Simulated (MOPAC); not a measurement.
# GeH2I (SMILES [GeH2][I]) at PM6-D3H4

Aim: the adiabatic ionisation energy of GeH2I at PM6-D3H4, from 2 runs. 

Program for the calculation: MOPAC 23.2.5.

12 further runs of the same task are left out: 12 set aside as unsound or not needed.

**1. Starting point**

The species is GeH2I (4 atoms), meant as a doublet with charge 0. SMILES: `[GeH2][I]`. All atoms were displaced at random from a relaxed shape. The run starts from this shape.

Bond lengths: Ge1–I2 2.464 Å, Ge1–H3 1.548 Å, Ge1–H4 1.568 Å. Angles: I2–Ge1–H3 108.3°, I2–Ge1–H4 107.7°, H3–Ge1–H4 110.0°.

**2. A geometry optimisation at PM6-D3H4**

Contents of input.mop:

```
PM6-D3H4 BONDS GRADIENTS DISP CYCLES=300 GNORM=0.01 UHF AUX(PRECISION=9) THREADS=1
optimise of GeH2I

Ge    -0.011679    -0.344043    -0.427030
I      1.475544    -0.162709     1.528941
H     -1.457226    -0.568289     0.079900
H      0.076134     1.005256    -1.220015
```

Command:

```
$ mopac input.mop
```

input.out, cut to the lines that bear on the results:

```text
MOPAC v23.2.5
PM6-D3H4 CALCULATION RESULTS
[...]
 *  GNORM      - EXIT WHEN GRADIENT NORM DROPS BELOW 0.010
[...]
           Empirical Formula: H2 Ge I  =     4 atoms
      MOLECULAR POINT GROUP   :   Cs
[...]
 CYCLE:     1 TIME:   0.004 TIME LEFT:  2.00D  GRAD.:    51.520 HEAT:  33.96674
[...]
 CYCLE:    28 TIME:   0.000 TIME LEFT:  2.00D  GRAD.:     0.011 HEAT:  25.16091
[...]
     SCF FIELD WAS ACHIEVED
[...]
                              SUM =         25.16091 KCAL/MOL = FINAL HEAT OF FORMATION
          TOTAL ENERGY            =       -355.70444 EV
          ELECTRONIC ENERGY       =       -609.95920 EV
          CORE-CORE REPULSION     =        254.25475 EV
          COSMO AREA              =        110.09 SQUARE ANGSTROMS
          COSMO VOLUME            =         99.97 CUBIC ANGSTROMS
          GRADIENT NORM           =          0.01099          =       0.00550 PER ATOM
          IONIZATION POTENTIAL    =          8.192712 EV
          ALPHA SOMO LUMO (EV)    =         -8.193 -1.910
          BETA  SOMO LUMO (EV)    =        -10.165 -2.379
          NO. OF ALPHA ELECTRONS  =          7
          NO. OF BETA  ELECTRONS  =          6
          MOLECULAR WEIGHT        =        201.5103         POINT GROUP:  C2v
[...]
                             CARTESIAN COORDINATES
   1   Ge       -0.071474308    -0.205746482    -0.337275978
   2    I        1.493636440    -0.190835831     1.518270421
   3    H       -1.328160038    -1.025001931    -0.218068546
   4    H        0.251507711     0.603922547    -1.564011740
           Empirical Formula: H2 Ge I  =     4 atoms
      MOLECULAR POINT GROUP   :   C2v
[...]
              NET ATOMIC CHARGES AND DIPOLE CONTRIBUTIONS
  ATOM NO.   TYPE          CHARGE      No. of ELECS.   s-Pop       p-Pop       d-Pop
    1         Ge          -0.220669        4.2207     1.21735     3.00332
    2          I          -0.068322        7.0683     1.95541     5.11005     0.00286
    3          H           0.144490        0.8555     0.85551
    4          H           0.144501        0.8555     0.85550
 DIPOLE           X         Y         Z       TOTAL
 POINT-CHG.    -1.162    -0.012    -1.378     1.802
 HYBRID         0.505     0.005     0.598     0.782
 SUM           -0.657    -0.007    -0.780     1.020
[...]
                    (S**2)  =    0.753615
[...]
 * JOB ENDED NORMALLY *
[...]
```

It took 0.08 s on 1 thread of Intel Xeon 6975P-C (Granite Rapids), shared host.

The path in brief:

```tsv
step	energy from the first frame kept (eV)	largest force (eV/Å)
0	0.0000	1.8152
2	-0.1951	0.7353
4	-0.3391	0.6258
6	-0.3564	0.2828
8	-0.3800	0.0956
10	-0.3806	0.0547
12	-0.3817	0.0443
14	-0.3819	0.0038
16	-0.3819	0.0014
18	-0.3819	0.0003
20	-0.3819	0.0003
22	-0.3819	0.0003
24	-0.3819	0.0003
26	-0.3819	0.0003
27	-0.3819	0.0003
```

After the run. Bond lengths: Ge1–I2 2.428 Å, Ge1–H3 1.505 Å, Ge1–H4 1.505 Å. Angles: I2–Ge1–H3 118.8°, I2–Ge1–H4 118.8°, H3–Ge1–H4 122.5°.

**3. The singlet cation: a structure relaxation at PM6-D3H4**

Contents of input.mop:

```
PM6-D3H4 GNORM=0.05 DISP CHARGE=1 CYCLES=300 AUX(PRECISION=9) THREADS=1
GeH2I

Ge    -0.071474 1    -0.205746 1    -0.337276 1
I      1.493636 1    -0.190836 1     1.518270 1
H     -1.328160 1    -1.025002 1    -0.218069 1
H      0.251508 1     0.603923 1    -1.564012 1
```

Command:

```
$ mopac input.mop
```

input.out, cut to the lines that bear on the results:

```text
MOPAC v23.2.5
PM6-D3H4 CALCULATION RESULTS
[...]
 *  GNORM      - EXIT WHEN GRADIENT NORM DROPS BELOW 0.050
[...]
           Empirical Formula: H2 Ge I  =     4 atoms
      MOLECULAR POINT GROUP   :   C2v
[...]
 CYCLE:     1 TIME:   0.004 TIME LEFT:  2.00D  GRAD.:     9.397 HEAT:  210.9651
[...]
 CYCLE:    10 TIME:   0.004 TIME LEFT:  2.00D  GRAD.:     0.045 HEAT:  210.8948
[...]
     SCF FIELD WAS ACHIEVED
[...]
                              SUM =        210.89475 KCAL/MOL = FINAL HEAT OF FORMATION
          TOTAL ENERGY            =       -347.65045 EV
          ELECTRONIC ENERGY       =       -602.71792 EV
          CORE-CORE REPULSION     =        255.06746 EV
          COSMO AREA              =        109.38 SQUARE ANGSTROMS
          COSMO VOLUME            =         99.33 CUBIC ANGSTROMS
          GRADIENT NORM           =          0.04473          =       0.02236 PER ATOM
          IONIZATION POTENTIAL    =         14.972358 EV
          HOMO LUMO ENERGIES (EV) =        -14.972 -7.904
          NO. OF FILLED LEVELS    =          6
          MOLECULAR WEIGHT        =        201.5103         POINT GROUP:  C2v
[...]
                             CARTESIAN COORDINATES
   1   Ge       -0.063448145    -0.205845088    -0.327726569
   2    I        1.487874610    -0.190833236     1.511387594
   3    H       -1.328567591    -1.022858458    -0.221854762
   4    H        0.248452292     0.602589365    -1.564040519
           Empirical Formula: H2 Ge I  =     4 atoms
      MOLECULAR POINT GROUP   :   C2v
[...]
              NET ATOMIC CHARGES AND DIPOLE CONTRIBUTIONS
  ATOM NO.   TYPE          CHARGE      No. of ELECS.   s-Pop       p-Pop       d-Pop
    1         Ge           0.772673        3.2273     1.24618     1.98115
    2          I           0.080930        6.9191     1.95131     4.96352     0.00424
    3          H           0.073215        0.9268     0.92679
    4          H           0.073183        0.9268     0.92682
 DIPOLE           X         Y         Z       TOTAL
 POINT-CHG.    -4.402    -0.043    -5.218     6.827
 HYBRID         0.591     0.006     0.700     0.916
 SUM           -3.811    -0.037    -4.518     5.911
[...]
 * JOB ENDED NORMALLY *
[...]
```

It took 0.06 s on 1 thread of Intel Xeon 6975P-C (Granite Rapids), shared host.

Steps, from the record of the run:

```tsv
step	energy from the first frame kept (eV)	largest force (eV/Å)
0	0.0000	0.3212
1	-0.0018	0.2023
2	-0.0030	0.0603
3	-0.0030	0.0125
4	-0.0030	0.0066
5	-0.0030	0.0062
6	-0.0030	0.0060
7	-0.0030	0.0049
8	-0.0030	0.0019
9	-0.0030	0.0012
```

After the run. Bond lengths: Ge1–I2 2.406 Å, Ge1–H3 1.510 Å, Ge1–H4 1.510 Å. Angles: I2–Ge1–H3 119.3°, I2–Ge1–H4 119.3°, H3–Ge1–H4 121.4°.

**4. Results**

At PM6-D3H4:

| quantity | value |
| --- | --- |
| run 1, PM6-D3H4: total energy at the end | -13.07190 Eh |
| run 1, PM6-D3H4: dipole moment | 1.02 D |
| run 1, PM6-D3H4: HOMO energy (over α and β) | -8.19 eV |
| run 1, PM6-D3H4: LUMO energy (over α and β) | -2.38 eV |
| run 1, PM6-D3H4: dispersion energy | -0.71 kJ/mol |
| run 1, PM6-D3H4: heat of formation | 25.2 kcal/mol |
| run 1, PM6-D3H4: ⟨S²⟩ | 0.754 |
| singlet cation: total energy at the end | -12.77592 Eh |
| singlet cation: HOMO energy | -14.97 eV |
| singlet cation: LUMO energy | -7.90 eV |
| singlet cation: HOMO–LUMO gap | 7.07 eV |
| singlet cation: dispersion energy | -0.70 kJ/mol |
| singlet cation: heat of formation | 210.9 kcal/mol |
| adiabatic ionisation energy (to the singlet cation, no zero-point term) | 8.054 eV |

In words: The adiabatic ionisation energy (to the singlet cation, no zero-point term) is 8.05 eV (186 kcal/mol). The optimisation (run 1, PM6-D3H4) took 27 steps and changed the energy by -0.382 eV. The optimisation (singlet cation) took 9 steps and changed the energy by -0.003 eV.
